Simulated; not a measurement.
# C2H7NSi2, SMILES [SiH3]C1=CN1[SiH3]: a rigid torsion scan

Program: the Python package of the program (0.2.0).

Typed at the interpreter:
```pycon
>>> import dft as az
>>> from ase import Atoms
>>> atoms = Atoms(["Si", "C", "C", "N", "Si", "H", "H", "H", "H", "H", "H", "H"], positions=[
...     [-1.9908, 0.0221, 0.5055],
...     [-0.3909, -0.345, 0.6652],
...     [0.6897, -0.344, 1.3414],
...     [0.8752, -0.5668, 0.0468],
...     [1.649, -0.0042, -1.2724],
...     [-2.92, -1.1135, 0.4896],
...     [-2.4784, 0.9477, 1.602],
...     [-2.2557, 0.8181, -0.7799],
...     [1.2059, -0.0189, 2.2973],
...     [1.0121, -0.4783, -2.481],
...     [1.6098, 1.4876, -1.2113],
...     [3.0713, -0.46, -1.169],
... ])
>>> # relax first, so that the scan starts from a minimum
>>> first = (
...     az.Crystal.molecule_from_ase(atoms).calculation()
...     .basis(gaussian="def2-SVP")
...     .functional("pbe")
...     .relax(force_tolerance=0.02, max_steps=80)
... )
>>> atoms.positions = first.run().report["positions_ang"]
>>> start = atoms.get_dihedral(1, 3, 4, 9)
>>> energies = {}
>>> for turn in range(0, 121, 15):
...     turned = atoms.copy()
...     turned.set_dihedral(1, 3, 4, 9, start + turn, indices=[4, 9, 10, 11])
...     base = az.Crystal.molecule_from_ase(turned).calculation()
...     base = base.basis(gaussian="def2-SVP")
...     base = base.functional("pbe")
...     energies[round((start + turn) % 360)] = base.run().report["free_energy_ev"]
...
>>> floor = min(energies.values())
>>> print("dihedral C1-N3-Si4-H9 (deg)   E - E(min) (kJ/mol)")
dihedral C1-N3-Si4-H9 (deg)   E - E(min) (kJ/mol)
>>> for angle, e in sorted(energies.items()):
...     print(f"{angle:8d} {96.485332 * (e - floor):14.3f}  " + "#" * int(30 * (e - floor) / max(max(energies.values()) - floor, 1e-9)))
...
       8          3.495  ##############
      23          3.501  ##############
     263          0.000
     278          0.944  ####
     293          3.267  #############
     308          5.732  ########################
     323          7.063  ##############################
     338          6.622  ############################
     353          4.960  #####################
```

The scan is rigid and the energies are electronic, in a modest basis. With rigid groups the curve can differ much from the relaxed path, the start wasn't checked as a minimum of this torsion, and equivalent turns needn't return to the same energy. Timing: 33 s on 1 thread of AMD EPYC 9R45 (Zen 5), with other jobs on the host, peak memory 0.23 GiB.
